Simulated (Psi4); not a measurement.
# AuBr (bromogold): TPSS/def2-QZVP (core potential, sweep point 5)

What is the vertical ionisation energy of AuBr (bromogold) at TPSS/def2-QZVP (core potential, sweep point 5)? 

The calculation is run with Psi4 1.11.

### 1 The molecule

AuBr has 2 atoms, charge 0, and is taken as a singlet. SMILES: `[Br][Au]`. Geometry: relaxed at PBE0-D4/def2-TZVP.

Bond lengths: Br1–Au2 2.350 Å.

### 2 The energy at TPSS/def2-QZVP (core potential, sweep point 5)

The input, aubr.py:

```python
import psi4

psi4.set_memory('1600 MB')
psi4.set_num_threads(1)
psi4.core.set_output_file('output.dat', False)

mol = psi4.geometry("""
0 1
Br     1.91826099    -0.72735559     0.95676834
Au    -1.86270304     0.61359407    -0.94902046
units au
symmetry c1
""")

options = {'basis': 'def2-QZVP', 'puream': True, 'scf_type': 'pk', 'dft_radial_points': 99, 'dft_spherical_points': 590}
psi4.set_options(options)

E = psi4.energy("TPSS")
print('E =', round(E, 9))
```

Command:

```bash
$ python aubr.py
```

output.dat, cut to the lines that bear on the results:

```text
[...]
    !!!  WARNING: ECP capability is in beta. Please check occupations closely.  !!!
[...]
  Running in c1 symmetry.
[...]
  Nuclear repulsion =  149.728201061889820
[...]
  Multiplicity = 1
[...]
  Nalpha       = 27
  Nbeta        = 27
[...]
    Number of basis functions: 147
[...]
   @RKS iter   1: -2709.25598782999805   -1.12170e+00   1.59201e-02 DIIS/ADIIS
[...]
   @RKS iter  10: -2709.84805095809816   -1.28145e-07   5.88254e-07 DIIS
[...]
    Orbital Energies [Eh]
    ---------------------
    Doubly Occupied:
       1A   -481.718161     2A    -61.928385     3A    -55.764413
       4A    -55.760326     5A    -55.760326     6A     -8.468669
       7A     -6.313396     8A     -6.301210     9A     -6.301210
      10A     -4.049584    11A     -2.479357    12A     -2.476161
      13A     -2.476160    14A     -2.467122    15A     -2.467121
      16A     -2.270814    17A     -2.252308    18A     -2.252307
      19A     -0.703772    20A     -0.369339    21A     -0.321582
      22A     -0.321582    23A     -0.284005    24A     -0.284005
      25A     -0.263411    26A     -0.240850    27A     -0.240849
[...]
  @RKS Final Energy: -2709.84805095809816
   => Energetics <=
    Nuclear Repulsion Energy =            149.7282010618898198
    One-Electron Energy =               -4119.6147415995492338
    Two-Electron Energy =                1364.0509478323269832
    DFT Exchange-Correlation Energy =    -104.0124582527657111
    Empirical Dispersion Energy =           0.0000000000000000
    VV10 Nonlocal Energy =                  0.0000000000000000
    Total Energy =                      -2709.8480509580981561
[...]
 Multipole Moments:
 ------------------------------------------------------------------------------------
     Multipole            Electronic (a.u.)      Nuclear  (a.u.)        Total (a.u.)
 ------------------------------------------------------------------------------------
 L = 1.  Multiply by 2.5417464519 to convert [e a0] to [Debye]
 Dipole X            :         -0.0000066            0.0000000           -0.0000066
 Dipole Y            :         -0.0000032           -0.0000000           -0.0000032
 Dipole Z            :        -88.0322553           86.8423874           -1.1898678
 Magnitude           :                                                    1.1898678
[...]
```

Standard output:

```text
E = -2709.848050958
```

It took 20 s on 1 thread of Intel Xeon 6975P-C (Granite Rapids), shared host; peak memory 1.3 GiB.

### 3 The doublet cation

The input, run.py:

```python
import psi4

psi4.set_memory('1600 MB')
psi4.set_num_threads(1)
psi4.set_output_file('run.log', False)

mol = psi4.geometry("""
1 2
Br     1.91826099    -0.72735559     0.95676834
Au    -1.86270304     0.61359407    -0.94902046
units bohr
symmetry c1
""")

psi4.set_options({
    'basis': 'def2-QZVP',
    'reference': 'uks',
    'puream': True,
    'scf_type': 'pk',
    'dft_radial_points': 99,
    'dft_spherical_points': 590,
    'maxiter': 150,
})

e_tot = psi4.energy('tpss', molecule=mol)
print('E =', round(e_tot, 9))
```

Command:

```bash
$ python run.py
```

run.log, cut to the lines that bear on the results:

```text
[...]
    !!!  WARNING: ECP capability is in beta. Please check occupations closely.  !!!
[...]
  Running in c1 symmetry.
[...]
  Nuclear repulsion =  149.728201061889820
[...]
  Multiplicity = 2
[...]
  Nalpha       = 27
  Nbeta        = 26
[...]
    Number of basis functions: 147
[...]
   @UKS iter   1: -2708.83174255643326   -6.97459e-01   1.59227e-02 DIIS/ADIIS
[...]
   @UKS iter  11: -2709.48517872059210   -3.17659e-08   4.99300e-07 DIIS
[...]
   @S^2 Observed:                7.533903276E-01
[...]
    Orbital Energies [Eh]
    ---------------------
    Alpha Occupied:
       1A   -482.020157     2A    -62.228282     3A    -56.065290
       4A    -56.062628     5A    -56.058838     6A     -8.768456
       7A     -6.612957     8A     -6.606931     9A     -6.595744
      10A     -4.316063    11A     -2.780941    12A     -2.780316
      13A     -2.772029    14A     -2.767391    15A     -2.765754
      16A     -2.539816    17A     -2.524686    18A     -2.510418
      19A     -0.996610    20A     -0.635257    21A     -0.602754
      22A     -0.579662    23A     -0.541027    24A     -0.540415
      25A     -0.534005    26A     -0.513137    27A     -0.503910
    Alpha Virtual:
[...]
  @UKS Final Energy: -2709.48517872059210
   => Energetics <=
    Nuclear Repulsion Energy =            149.7282010618898198
    One-Electron Energy =               -4104.3941990391886065
    Two-Electron Energy =                1348.9042996331027098
    DFT Exchange-Correlation Energy =    -103.7234803763957984
    Empirical Dispersion Energy =           0.0000000000000000
    VV10 Nonlocal Energy =                  0.0000000000000000
    Total Energy =                      -2709.4851787205921028
[...]
 Multipole Moments:
 ------------------------------------------------------------------------------------
     Multipole            Electronic (a.u.)      Nuclear  (a.u.)        Total (a.u.)
 ------------------------------------------------------------------------------------
 L = 1.  Multiply by 2.5417464519 to convert [e a0] to [Debye]
 Dipole X            :          0.0000125            0.0000000            0.0000125
 Dipole Y            :          0.0000061           -0.0000000            0.0000061
 Dipole Z            :        -86.8748670           86.8423874           -0.0324795
 Magnitude           :                                                    0.0324795
[...]
```

The script printed:

```text
E = -2709.485178721
```

Wall time 30 s (1 thread of Intel Xeon 6975P-C (Granite Rapids), shared host); peak memory 1.3 GiB.

### 4 What came out

At TPSS/def2-QZVP (core potential, sweep point 5):

```
                                          quantity           value
                        singlet AuBr: total energy  -2709.84805 Eh
                       singlet AuBr: dipole moment          3.02 D
                         singlet AuBr: HOMO energy        -6.55 eV
                         singlet AuBr: LUMO energy        -4.48 eV
                       singlet AuBr: HOMO–LUMO gap         2.07 eV
                      doublet cation: total energy  -2709.48518 Eh
doublet cation: HOMO energy (highest over α and β)       -13.48 eV
 doublet cation: LUMO energy (lowest over α and β)       -13.23 eV
                              doublet cation: ⟨S²⟩           0.753
vertical ionisation energy (to the doublet cation)        9.874 eV
```

Removing an electron at fixed nuclei costs 9.87 eV (953 kJ/mol). −ε(HOMO) before ionisation, 6.55 eV, is 3.32 eV below this ionisation energy.
